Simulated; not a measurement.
# AlFS₂ with the probe Cl-: a probe moved round a molecule

Computed with an electronic-structure code. Level: RHF/def2-SVPD.

## (1) Starting geometry

SMILES `[F][Al]1[S][S]1`, 4 atoms, charge 0, spin multiplicity 1.

Atoms are counted from 1 here; the program's logs count them from 0.

Bond lengths: F1–Al2 1.676 Å, Al2–S3 2.152 Å, Al2–S4 2.152 Å, S3–S4 2.324 Å. Angles: F1–Al2–S3 147.3°, F1–Al2–S4 147.3°, S3–Al2–S4 65.4°, Al2–S3–S4 57.3°, Al2–S4–S3 57.3°.

Coordinates:

```xyz
4
AlFS2
F    -1.0830   -0.2379    1.8564
Al   -0.2437   -0.0536    0.4177
S    -0.1454    0.8903   -1.5135
S     1.4722   -0.5988   -0.7606
```

## (4) Setting up the map

The probe is moved over a plane parallel to the molecule's main plane, 2.70 Å above it (x and y are the axes of that plane, centred on the molecule).

The axes are (1) x of the probe's Cl atom: 15 values from −3.64 Å; (2) y of the probe's Cl atom: 11 values from −2.60 Å.

Nothing else is relaxed (molecule and probe rigid). Energies count from molecule and probe far apart, each relaxed in its own basis (no counterpoise correction). Points are written as (first, second).

The probe Cl- moves over a plane: parallel to the molecule's main plane, 2.70 Å above it. The molecule is turned into the frame of its main axes, as the inputs below show.

(The set-up runs are not shown.)

## (5) Grid point (2.08 Å, −1.56 Å)

Contents of input.yaml:

```yaml
crystal:
  periodic: [false, false, false]
  atoms:
    - { symbol: F, position_ang: [2.129544, 0.0, -1.0e-06] }
    - { symbol: Al, position_ang: [0.493829, 2.0e-06, 3.0e-06] }
    - { symbol: S, position_ang: [-1.311685, -1.130081, -1.0e-06] }
    - { symbol: S, position_ang: [-1.311688, 1.130079, -1.0e-06] }
    - { symbol: Cl, position_ang: [2.08, -1.56, 2.7] }
total_charge: -1
basis:
  gaussian: { orbitals: def2-SVPD }
hamiltonian:
  xc: hf
output:
  forces: true
```

The run is started by

```bash
$ dft run input.yaml --threads 1 --pin off --max-ram 2560MiB --backend cpu --events-out ev --progress --plain --runs-dir out
```

**Question.** How long does this run take on 1 thread of Arm Neoverse V1, shared host, and how much memory does it need?

About 4 s, with a peak of 0.27 GiB.
